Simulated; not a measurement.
# Zn3P: candidate structures, part 3 of 4

Which of 2 starting structures gives the lowest energy for Zn3P? Each is relaxed alike.

DFT PBE, scalar-relativistic, plane waves, PAW. Earlier steps stand in the parts before.

## Step 8: Full relaxation (candidate B)


File input.yaml:

```yaml
crystal:
  lattice:
    - [4.4969781632, 0.0, 0.0]
    - [-2.2484890816, 3.8944973296, 0.0]
    - [0.0, 0.0, 7.8563318911]
  atoms:
    - { symbol: Zn, position: [0.0, 0.0, 0.25] }
    - { symbol: Zn, position: [0.0, 0.0, 0.75] }
    - { symbol: Zn, position: [0.3333333333, 0.6666666667, 0.5833] }
    - { symbol: Zn, position: [0.6666666667, 0.3333333333, 0.0833] }
    - { symbol: Zn, position: [0.3333333333, 0.6666666667, 0.9167] }
    - { symbol: Zn, position: [0.6666666667, 0.3333333333, 0.4167] }
    - { symbol: P, position: [0.3333333333, 0.6666666667, 0.25] }
    - { symbol: P, position: [0.6666666667, 0.3333333333, 0.75] }
basis:
  ecutwfc: 420
kpoints:
  mp_grid: { grid: [12, 12, 6] }
hamiltonian:
  xc: pbe
scf:
  occupations: { method: gaussian, width: 0.1 }
output:
  forces: true
  stress: true
  eigenvalues: true
relax:
  adjacent_minimum: "off"
  f_tol: 0.01
  max_steps: 80
  cell: { stress_tol: 0.05 }
```

On the command line:

```bash
dft run input.yaml --threads 1 --pin off --max-ram 2560MiB --backend cpu --events-out ev --progress --plain --runs-dir out
```

The program printed:

```text
Warning: RAYON_NUM_THREADS=1 ignored (pool sized by the plan → 1); use --threads N
Engine: dft, x86_64-unknown-linux-gnu
Pseudopotentials: kind: paw
Pseudopotential: Zn, paw, valence charge 12, recommended cutoff 420 eV (normal), Zn.paw
Pseudopotential: P, paw, valence charge 5, recommended cutoff 420 eV (normal), P.paw
Functional definition: PBE
  parameter kappa = 0.804
  parameter beta = 0.06672455060314922
  exchange = pbe_x(kappa = kappa, mu = beta*pi^2/3)
  correlation = pbe_c(beta = beta)
Crystal: 8 atoms, lattice volume = 137.592 Å³
Basis set: ecut = 420 eV, 2649 PW (Γ), exchange–correlation on 64×64×108 points (8 copies of the dense FFT grid, shifted against one another)
Bands: 50, of which v1, the nominal top of the filled ones, is band 41 counted from 1 (40 counted from 0)
Symmetry: 24 space group operations
Space group: P63/mmc (ITA 194), of the structure as read, at distance tolerance 5.2e-5 Å
k-points: 76 of 864
Non-local potential: Zn, projectors of the file, l = 0: 2, l = 1: 2, l = 2: 3, l = 3: 1
Non-local potential: P, projectors of the file, l = 0: 2, l = 1: 2, l = 2: 2
PAW form: soft (Blöchl's): semilocal exchange-correlation on the pseudo side does not see the compensation charge
PAW one-centre angular grid: Zn, 590 points (default); XC on 64 Gauss nodes
PAW one-centre angular grid: P, 110 points (default); XC on 64 Gauss nodes
Initial density: superposition of atomic densities (neutral atoms: chi_scale 0, normalization atom), corrected by the library's trained network
Initial wavefunctions: pseudopotential atomic-orbital guess
Functional: x = pbe(κ = 0.804, μ = 0.2195149727645171), c = pbe(β = 0.06672455060314922)
SCF iter   1: F=—  HF=-21423.469251 eV  |F-HF|=—  |Δ(HF+E_count)|=         —  Δρ=3.06e-3  dr2=2.08e-2  ethr=1.77e-3  ⟨swp⟩=11.2  Hψ=20233  notcnv=0  defer=17
preconditioner: auto → Kerker (q_TF=auto, 2.503 Å⁻¹)  [metal: Δε(μ)=0.023 eV  Ē_g=9.364 eV  σ=0.100 eV  W_gap=0.13  n_scr=36 (ndim 8)  ℏωp=28.7 eV  f_vac=0.000  D(μ)=2.54/eV (n_scr^D=22)]
SCF iter   2: F=—  HF=-21423.466092 eV  |F-HF|=—  |Δ(HF+E_count)|=   3.16e-3  Δρ=1.69e-3  dr2=6.64e-3  ethr=2.54e-5  ⟨swp⟩=2.2  Hψ=6151  notcnv=0  defer=19
SCF iter   3: F=—  HF=-21423.465345 eV  |F-HF|=—  |Δ(HF+E_count)|=   7.47e-4  Δρ=1.23e-3  dr2=1.87e-3  ethr=8.10e-6  ⟨swp⟩=2.0  Hψ=6514  notcnv=0  defer=19
SCF iter   4: F=—  HF=-21423.464450 eV  |F-HF|=—  |Δ(HF+E_count)|=   8.95e-4  Δρ=2.84e-4  dr2=1.77e-4  ethr=2.28e-6  ⟨swp⟩=2.0  Hψ=6527  notcnv=0  defer=19
SCF iter   5: F=—  HF=-21423.464426 eV  |F-HF|=—  |Δ(HF+E_count)|=   2.40e-5  Δρ=1.11e-4  dr2=1.60e-5  ethr=2.16e-7  ⟨swp⟩=2.1  Hψ=6689  notcnv=0  defer=19
SCF iter   6: F=—  HF=-21423.464435 eV  |F-HF|=—  |Δ(HF+E_count)|=   9.34e-6  Δρ=8.43e-5  dr2=7.04e-6  ethr=1.95e-8  ⟨swp⟩=2.0  Hψ=6553  notcnv=0  defer=19
SCF iter   7: F=—  HF=-21423.464432 eV  |F-HF|=—  |Δ(HF+E_count)|=   3.28e-6  Δρ=2.42e-5  dr2=1.14e-6  ethr=8.59e-9  ⟨swp⟩=2.0  Hψ=6473  notcnv=0  defer=19
SCF iter   8: F=—  HF=-21423.464432 eV  |F-HF|=—  |Δ(HF+E_count)|=   6.14e-8  Δρ=7.91e-6  dr2=1.28e-7  ethr=1.40e-9  ⟨swp⟩=2.9  Hψ=6677  notcnv=0  defer=19
SCF iter   9: F=-21423.464432 eV  HF=-21423.464432 eV  |F-HF|=4.37e-9  |Δ(HF+E_count)|=   5.14e-9  Δρ=2.97e-6  dr2=1.08e-8  ethr=1.22e-10  ⟨swp⟩=9.7  Hψ=17287  notcnv=0
SCF 1 converged in 9 iterations: F = -21423.464432 eV  dr2 = 1.08e-8
relax step   1: F+E_penalty+E_count = -21423.46443196 eV  Δ(F+E_penalty+E_count) = +0.000e0 eV  max|allowed force component| = 3.106e-1 eV/Å  Δτ_max = 0.0000 Å  P = -0.393 GPa  Ω = 137.592 Å³  (9 SCF iters, dr2 threshold 1.00e-7 eV, accepted)
Crystal: 8 atoms, lattice volume = 136.605 Å³
Basis set: ecut = 420 eV, 2637 PW (Γ), exchange–correlation on 64×64×108 points (8 copies of the dense FFT grid, shifted against one another)
Initial density: handed on by an earlier stage of this run
Initial wavefunctions: those handed on with the density
iter 1 solved again at ethr=9.63e-7 eV; its pass at ethr=3.10e-3 eV (dr2=7.89e-4 eV) is discarded
SCF iter   1: F=—  HF=-21423.490409 eV  |F-HF|=—  |Δ(HF+E_count)|=         —  Δρ=7.89e-4  dr2=6.10e-4  ethr=9.63e-7  ⟨swp⟩=2.6  Hψ=18534  notcnv=0
preconditioner: auto → Kerker (q_TF=auto, 2.506 Å⁻¹)  [metal: Δε(μ)=0.011 eV  Ē_g=9.372 eV  σ=0.100 eV  W_gap=0.06  n_scr=36 (ndim 8)  ℏωp=28.8 eV  f_vac=0.000  D(μ)=2.54/eV (n_scr^D=22)]
SCF iter   2: F=—  HF=-21423.490310 eV  |F-HF|=—  |Δ(HF+E_count)|=   9.92e-5  Δρ=4.09e-4  dr2=1.69e-4  ethr=7.44e-7  ⟨swp⟩=2.0  Hψ=6761  notcnv=0
SCF iter   3: F=—  HF=-21423.490304 eV  |F-HF|=—  |Δ(HF+E_count)|=   5.73e-6  Δρ=2.23e-4  dr2=5.25e-5  ethr=2.06e-7  ⟨swp⟩=2.0  Hψ=6679  notcnv=0
SCF iter   4: F=—  HF=-21423.490286 eV  |F-HF|=—  |Δ(HF+E_count)|=   1.82e-5  Δρ=6.33e-5  dr2=4.60e-6  ethr=6.40e-8  ⟨swp⟩=2.0  Hψ=6760  notcnv=0
SCF iter   5: F=-21423.490286 eV  HF=-21423.490286 eV  |F-HF|=8.44e-8  |Δ(HF+E_count)|=   5.06e-7  Δρ=1.16e-5  dr2=2.38e-7  ethr=9.76e-10  ⟨swp⟩=5.0  Hψ=18833  notcnv=0
SCF 2 converged in 5 iterations: F = -21423.490286 eV  dr2 = 2.38e-7
relax step   2: F+E_penalty+E_count = -21423.49028569 eV  Δ(F+E_penalty+E_count) = -2.585e-2 eV  max|allowed force component| = 1.601e-1 eV/Å  Δτ_max = 0.0256 Å  P = -0.026 GPa  Ω = 136.605 Å³  energy of the carried Pulay correction = +4.815e-4 eV  (5 SCF iters, dr2 threshold 8.00e-7 eV, accepted)
Crystal: 8 atoms, lattice volume = 136.724 Å³
iter 1 solved again at ethr=7.98e-7 eV; its pass at ethr=3.10e-3 eV (dr2=6.54e-4 eV) is discarded
SCF iter   1: F=—  HF=-21423.500083 eV  |F-HF|=—  |Δ(HF+E_count)|=         —  Δρ=7.94e-4  dr2=5.52e-4  ethr=7.98e-7  ⟨swp⟩=3.0  Hψ=18798  notcnv=0
preconditioner: auto → Kerker (q_TF=auto, 2.505 Å⁻¹)  [metal: Δε(μ)=0.016 eV  Ē_g=9.374 eV  σ=0.100 eV  W_gap=0.09  n_scr=36 (ndim 8)  ℏωp=28.8 eV  f_vac=0.000  D(μ)=2.47/eV (n_scr^D=22)]
SCF iter   2: F=—  HF=-21423.500005 eV  |F-HF|=—  |Δ(HF+E_count)|=   7.86e-5  Δρ=4.46e-4  dr2=2.02e-4  ethr=6.73e-7  ⟨swp⟩=1.3  Hψ=4214  notcnv=0
SCF iter   3: F=—  HF=-21423.500006 eV  |F-HF|=—  |Δ(HF+E_count)|=   1.11e-6  Δρ=1.72e-4  dr2=2.76e-5  ethr=2.47e-7  ⟨swp⟩=2.0  Hψ=6866  notcnv=0
SCF iter   4: F=—  HF=-21423.499993 eV  |F-HF|=—  |Δ(HF+E_count)|=   1.32e-5  Δρ=6.79e-5  dr2=5.54e-6  ethr=3.37e-8  ⟨swp⟩=2.0  Hψ=6760  notcnv=0
SCF iter   5: F=-21423.499991 eV  HF=-21423.499991 eV  |F-HF|=3.09e-7  |Δ(HF+E_count)|=   1.49e-6  Δρ=1.76e-5  dr2=4.62e-7  ethr=9.76e-10  ⟨swp⟩=4.6  Hψ=17869  notcnv=0
SCF 3 converged in 5 iterations: F = -21423.499991 eV  dr2 = 4.62e-7
relax step   3: F+E_penalty+E_count = -21423.49999089 eV  Δ(F+E_penalty+E_count) = -9.705e-3 eV  max|allowed force component| = 7.918e-3 eV/Å  Δτ_max = 0.0285 Å  P = -0.098 GPa  Ω = 136.724 Å³  energy of the carried Pulay correction = +4.229e-4 eV  (5 SCF iters, dr2 threshold 8.00e-7 eV, accepted)
Crystal: 8 atoms, lattice volume = 136.355 Å³
Basis set: ecut = 420 eV, 2661 PW (Γ), exchange–correlation on 64×64×108 points (8 copies of the dense FFT grid, shifted against one another)
iter 1 solved again at ethr=8.47e-8 eV; its pass at ethr=3.10e-3 eV (dr2=6.95e-5 eV) is discarded
SCF iter   1: F=—  HF=-21423.500650 eV  |F-HF|=—  |Δ(HF+E_count)|=         —  Δρ=2.53e-4  dr2=7.19e-5  ethr=8.47e-8  ⟨swp⟩=3.0  Hψ=19557  notcnv=0
preconditioner: auto → Kerker (q_TF=auto, 2.507 Å⁻¹)  [metal: Δε(μ)=0.017 eV  Ē_g=9.380 eV  σ=0.100 eV  W_gap=0.10  n_scr=36 (ndim 8)  ℏωp=28.8 eV  f_vac=0.000  D(μ)=2.48/eV (n_scr^D=22)]
SCF iter   2: F=—  HF=-21423.500625 eV  |F-HF|=—  |Δ(HF+E_count)|=   2.54e-5  Δρ=9.52e-5  dr2=1.46e-5  ethr=8.47e-8  ⟨swp⟩=2.1  Hψ=6138  notcnv=0
SCF iter   3: F=—  HF=-21423.500620 eV  |F-HF|=—  |Δ(HF+E_count)|=   4.26e-6  Δρ=7.50e-5  dr2=8.30e-6  ethr=1.77e-8  ⟨swp⟩=2.0  Hψ=5991  notcnv=0
SCF iter   4: F=—  HF=-21423.500618 eV  |F-HF|=—  |Δ(HF+E_count)|=   2.17e-6  Δρ=2.06e-5  dr2=4.80e-7  ethr=1.01e-8  ⟨swp⟩=2.0  Hψ=6501  notcnv=0
SCF iter   5: F=-21423.500618 eV  HF=-21423.500618 eV  |F-HF|=1.28e-7  |Δ(HF+E_count)|=   5.78e-8  Δρ=9.14e-6  dr2=7.61e-8  ethr=1.12e-10  ⟨swp⟩=6.5  Hψ=17488  notcnv=0
SCF 4 converged in 5 iterations: F = -21423.500618 eV  dr2 = 7.61e-8
relax step   4: F+E_penalty+E_count = -21423.50061813 eV  Δ(F+E_penalty+E_count) = -6.272e-4 eV  max|allowed force component| = 8.439e-4 eV/Å  Δτ_max = 0.0029 Å  P = +0.070 GPa  Ω = 136.355 Å³  energy of the carried Pulay correction = +6.039e-4 eV  (5 SCF iters, dr2 threshold 9.15e-8 eV, accepted)
Crystal: 8 atoms, lattice volume = 136.512 Å³
Basis set: ecut = 420 eV, 2673 PW (Γ), exchange–correlation on 64×64×108 points (8 copies of the dense FFT grid, shifted against one another)
iter 1 solved again at ethr=2.22e-8 eV; its pass at ethr=3.10e-3 eV (dr2=1.82e-5 eV) is discarded
SCF iter   1: F=—  HF=-21423.500659 eV  |F-HF|=—  |Δ(HF+E_count)|=         —  Δρ=1.33e-4  dr2=2.00e-5  ethr=2.22e-8  ⟨swp⟩=3.0  Hψ=19571  notcnv=0
preconditioner: auto → Kerker (q_TF=auto, 2.506 Å⁻¹)  [metal: Δε(μ)=0.020 eV  Ē_g=9.380 eV  σ=0.100 eV  W_gap=0.11  n_scr=36 (ndim 8)  ℏωp=28.8 eV  f_vac=0.000  D(μ)=2.50/eV (n_scr^D=22)]
SCF iter   2: F=—  HF=-21423.500644 eV  |F-HF|=—  |Δ(HF+E_count)|=   1.50e-5  Δρ=5.50e-5  dr2=4.46e-6  ethr=2.22e-8  ⟨swp⟩=2.0  Hψ=6131  notcnv=0
SCF iter   3: F=—  HF=-21423.500643 eV  |F-HF|=—  |Δ(HF+E_count)|=   1.22e-6  Δρ=4.03e-5  dr2=2.24e-6  ethr=5.44e-9  ⟨swp⟩=2.0  Hψ=5930  notcnv=0
SCF iter   4: F=—  HF=-21423.500642 eV  |F-HF|=—  |Δ(HF+E_count)|=   5.87e-7  Δρ=9.88e-6  dr2=9.73e-8  ethr=2.73e-9  ⟨swp⟩=2.0  Hψ=6538  notcnv=0
SCF iter   5: F=-21423.500642 eV  HF=-21423.500642 eV  |F-HF|=2.57e-8  |Δ(HF+E_count)|=   1.45e-8  Δρ=3.93e-6  dr2=1.50e-8  ethr=6.80e-11  ⟨swp⟩=6.3  Hψ=15586  notcnv=0
SCF 5 converged in 5 iterations: F = -21423.500642 eV  dr2 = 1.50e-8
relax step   5: F+E_penalty+E_count = -21423.50064199 eV  Δ(F+E_penalty+E_count) = -2.386e-5 eV  max|allowed force component| = 6.274e-4 eV/Å  Δτ_max = 0.0006 Å  P = -0.003 GPa  Ω = 136.512 Å³  energy of the carried Pulay correction = +5.269e-4 eV  (5 SCF iters, dr2 threshold 5.58e-8 eV, accepted)
Basis set: ecut = 420 eV, 2673 PW (Γ), exchange–correlation on 60×60×108 points (8 copies of the dense FFT grid, shifted against one another)
Initial wavefunctions: pseudopotential atomic-orbital guess (no wavefunctions were taken with the density)
iter 1 solved again at ethr=5.23e-8 eV; its pass at ethr=3.10e-3 eV (dr2=4.29e-5 eV) is discarded
SCF iter   1: F=—  HF=-21423.500060 eV  |F-HF|=—  |Δ(HF+E_count)|=         —  Δρ=1.14e-4  dr2=4.73e-7  ethr=5.23e-8  ⟨swp⟩=4.2  Hψ=31185  notcnv=0
preconditioner: auto → Kerker (q_TF=auto, 2.506 Å⁻¹)  [metal: Δε(μ)=0.019 eV  Ē_g=9.379 eV  σ=0.100 eV  W_gap=0.11  n_scr=36 (ndim 8)  ℏωp=28.8 eV  f_vac=0.000  D(μ)=2.50/eV (n_scr^D=22)]
SCF iter   2: F=—  HF=-21423.500103 eV  |F-HF|=—  |Δ(HF+E_count)|=   4.35e-5  Δρ=6.11e-5  dr2=4.04e-7  ethr=5.76e-10  ⟨swp⟩=2.1  Hψ=6825  notcnv=0
SCF iter   3: F=—  HF=-21423.500129 eV  |F-HF|=—  |Δ(HF+E_count)|=   2.53e-5  Δρ=2.10e-5  dr2=1.94e-8  ethr=4.92e-10  ⟨swp⟩=2.0  Hψ=5991  notcnv=0
SCF iter   4: F=—  HF=-21423.500132 eV  |F-HF|=—  |Δ(HF+E_count)|=   3.76e-6  Δρ=1.61e-6  dr2=8.90e-10  ethr=2.36e-11  ⟨swp⟩=2.0  Hψ=6785  notcnv=0
SCF iter   5: F=—  HF=-21423.500132 eV  |F-HF|=—  |Δ(HF+E_count)|=   1.58e-8  Δρ=5.39e-7  dr2=1.99e-10  ethr=1.09e-12  ⟨swp⟩=2.0  Hψ=6785  notcnv=0
SCF iter   6: F=-21423.500132 eV  HF=-21423.500132 eV  |F-HF|=1.82e-11  |Δ(HF+E_count)|=   1.26e-9  Δρ=1.63e-7  dr2=3.77e-11  ethr=1.00e-12  ⟨swp⟩=6.9  Hψ=16226  notcnv=0
SCF 6 converged in 6 iterations: F = -21423.500132 eV  dr2 = 3.77e-11
relax step   6: F+E_penalty+E_count = -21423.50013245 eV  Δ(F+E_penalty+E_count) = +5.095e-4 eV  max|allowed force component| = 6.518e-4 eV/Å  Δτ_max = 0.0000 Å  P = -0.004 GPa  Ω = 136.512 Å³  stress off target by 5.16e-3 GPa  SCF on the basis re-selected at this cell (its energy is not comparable with the rows above)  (6 SCF iters)
basis re-selected at this cell: Δ(F+E_penalty+E_count) = +5.095e-4 eV, ΔP = -0.000 GPa vs the last step (what re-selecting the basis moved, of the pressure what is left beyond the Pulay correction that the steps carried, after the strain that the cell walked since its last selection, with what the two solves' SCF thresholds leave and, on support functions, any second-order correction that the steps lacked; it is no measure of the basis error at this ecutwfc). The dense FFT grid was sized anew with the basis: this SCF ran on 30×30×54 points, the steps before it on 32×32×54, so part of this shift can come from that change (see relax.cell in the input reference). This SCF's stress stands 5.16e-3 GPa from its target on what of the cell is left free (relax.cell.stress_tol is 5.00e-2 GPa) and its largest allowed force component is 6.52e-4 eV/Å (relax.f_tol is 1.00e-2 eV/Å): within both
SCF converged after 6 iterations
Free energy (F): -21423.500132 eV
Harris-Foulkes:  -21423.500132 eV  (|F-HF|=1.82e-11)
Internal energy: -21423.487634 eV  (E = F + TS)
E sigma→0 (E₀):  -21423.493883 eV
Entropy (-TS):   -0.012499 eV (-1.562 meV/atom)
Fermi energy:    9.427551 eV
--- Per-component energies (eV) ---
  E_band       = 219.841324
  E_kinetic    = 920.286252
  E_local      = -10305.509914  (includes V_loc(G=0)·N_el)
  E_nonlocal   = 3739.442131
  E_hartree    = 4336.425648
  E_xc         = -944.170631
  E_vxc        = -430.320625  (∫ρ·V_xc dr)
  E_paw        = -12094.032600  (= ΣΔE_a)
  E_vpaw       = -2376.905592  (= ΣTr[D̂ρ^β])
  E_aug_tail   = -0.002207  (compensation charges beyond the density's cutoff)
  E_ewald      = -7075.926313
  E_smearing   = -0.012499  (= −TS)
  E_closure    = -0.000000  (closes the sum)
  Σ components = -21423.500132   (vs F -21423.500132, Δ=0.00e0)
--- Forces (eV/Å), atoms counted from 1 ---
  atom   1  Zn     0.00000000     0.00000000     0.00000000
  atom   2  Zn     0.00000000    -0.00000000     0.00000000
  atom   3  Zn     0.00000000     0.00000000    -0.00065180
  atom   4  Zn    -0.00000000    -0.00000000    -0.00065180
  atom   5  Zn    -0.00000000     0.00000000     0.00065180
  atom   6  Zn     0.00000000    -0.00000000     0.00065180
  atom   7  P     -0.00000000     0.00000000     0.00000000
  atom   8  P      0.00000000    -0.00000000     0.00000000
  max |Σ_I F_I| component: 3.12e-17 eV/Å
--- Stress (GPa, compression-positive) ---
       -0.005160       0.000000       0.000000
        0.000000      -0.005160       0.000000
        0.000000       0.000000      -0.000246
  P = ⅓ Tr σ = -0.0035 GPa (-0.035 kbar)
--- Band table (eV; the first three rows and the last of 76) ---
  k-point 0: bands = ["-3.0994", "-2.3155", "1.4297", "1.4297", "1.6519", "1.6519", "1.7278", "1.7673", "1.7673", "1.7728", "1.7728", "1.7801", "1.8032", "1.8032", "1.8162", "1.8728", "2.0518", "2.0518", "2.1168", "2.1697", "2.1697", "2.2161", "2.2161", "2.2950", "2.3130", "2.3130", "2.3492", "2.3492", "2.3758", "2.3758", "2.4175", "2.5064", "2.5064", "6.0164", "6.7352", "6.9865", "7.1430", "7.1430", "7.6224", "7.6224", "8.9776", "10.5941", "10.5941", "10.7647", "10.7647", "11.4993", "11.9197", "11.9847", "12.0373", "12.0373"]
  k-point 1: bands = ["-3.0568", "-2.3819", "1.4409", "1.4409", "1.6079", "1.6277", "1.6277", "1.7723", "1.7723", "1.7724", "1.7724", "1.7929", "1.8186", "1.8186", "1.8560", "1.8829", "2.0305", "2.0305", "2.1412", "2.1753", "2.1753", "2.2144", "2.2144", "2.2674", "2.3172", "2.3172", "2.3637", "2.3637", "2.3743", "2.3743", "2.4993", "2.4993", "2.6535", "5.6430", "6.7511", "7.0005", "7.1780", "7.1780", "7.5965", "7.5965", "9.2309", "10.5417", "10.5417", "10.6160", "10.6160", "11.3083", "11.6500", "12.3704", "12.3704", "12.3946"]
  k-point 2: bands = ["-2.9351", "-2.5498", "1.4730", "1.4730", "1.5614", "1.5768", "1.5768", "1.7014", "1.7716", "1.7716", "1.7727", "1.7727", "1.8627", "1.8627", "1.8682", "1.9103", "1.9799", "1.9799", "2.1833", "2.1877", "2.1877", "2.2092", "2.2092", "2.2446", "2.3288", "2.3288", "2.3598", "2.3598", "2.4054", "2.4054", "2.4783", "2.4783", "3.2286", "4.8609", "6.7982", "6.9547", "7.2732", "7.2732", "7.5186", "7.5186", "9.8281", "10.4247", "10.4247", "10.4331", "10.4331", "11.1436", "11.3063", "12.0685", "13.1064", "13.1064"]
  k-point 75: bands = ["-1.8566", "-1.8566", "1.4771", "1.4771", "1.5309", "1.5309", "1.7285", "1.7285", "1.8734", "1.8734", "1.8858", "1.8858", "1.9627", "1.9627", "1.9966", "1.9966", "2.0094", "2.0094", "2.1304", "2.1304", "2.1830", "2.1830", "2.1835", "2.1835", "2.2593", "2.2593", "2.3115", "2.3115", "2.3358", "2.3358", "2.4907", "2.4907", "3.2023", "3.2023", "3.6733", "3.6733", "5.8812", "5.8812", "7.7733", "7.7733", "9.4227", "9.4227", "11.2850", "11.2850", "11.8959", "11.8959", "12.7677", "12.7677", "14.7476", "14.7476"]
--- Relaxed structure (5 steps of the walk, 5 accepted, 1 SCFs on fresh bases) ---
  F+E_penalty+E_count = -21423.50013245 eV   max|allowed force component| = 6.518e-4 eV/Å   (the final SCF, on the basis selected at the relaxed cell)
  cell:  # Å, volume = 136.5120 Å³
    - [4.470926963990985, -2.236845546623663e-34, 0.0]
    - [-2.2354634819954926, 3.8719363292810276, 0.0]
    - [0.0, 0.0, 7.885788582506372]
  atoms:
    - { symbol: Zn, position: [7.437333938931498e-33, 9.978091058565201e-33, 0.24999999999999997] }
    - { symbol: Zn, position: [-6.468058095003733e-33, -1.0066693622430625e-32, 0.7499999999999999] }
    - { symbol: Zn, position: [0.3333333333333333, 0.6666666666666666, 0.5759611639997813] }
    - { symbol: Zn, position: [0.6666666666666666, 0.3333333333333333, 0.0759611639997814] }
    - { symbol: Zn, position: [0.3333333333333333, 0.6666666666666666, 0.9240388360002185] }
    - { symbol: Zn, position: [0.6666666666666666, 0.3333333333333333, 0.4240388360002185] }
    - { symbol: P, position: [0.3333333333333333, 0.6666666666666666, 0.24999999999999997] }
    - { symbol: P, position: [0.6666666666666666, 0.3333333333333333, 0.7499999999999999] }
```

It took 6 min on 1 thread of Intel Xeon Platinum 8259CL at 2.50GHz (Skylake/Cascade Lake), shared host; peak memory 0.71 GiB.

The steps of the relaxation:

| step | E - E(step 1) (eV/cell) | largest force component (eV/Å) | pressure (GPa) | volume (Å³) |
| --- | --- | --- | --- | --- |
| 1 | 0.0000 | 0.3106 | -0.39 | 137.59 |
| 2 | -0.0259 | 0.1601 | -0.03 | 136.60 |
| 3 | -0.0356 | 0.0079 | -0.10 | 136.72 |
| 4 | -0.0362 | 0.0008 | 0.07 | 136.36 |
| 5 | -0.0362 | 0.0006 | 0.00 | 136.51 |
| 6 | -0.0357 | 0.0007 | 0.00 | 136.51 |

Step 1 is the start. Step 6 repeats the geometry before it on a plane-wave basis chosen anew for that cell, so its energy need not be comparable with the rows above.

|  | before | after | change |
| --- | --- | --- | --- |
| a (Å) | 4.497 | 4.471 | -0.6 % |
| b (Å) | 4.497 | 4.471 | -0.6 % |
| c (Å) | 7.856 | 7.886 | +0.4 % |
| volume (Å³/atom) | 17.20 | 17.06 | -0.8 % |
| shortest distance (Å) | 2.596 | 2.570 | -1.0 % |
| space group (0.01 Å) | P6_3/mmc | P6_3/mmc | same |

The run keeps the 24 symmetry operations of the start, so it could not have lowered the symmetry.

(Part 3 of 4 ends here.)
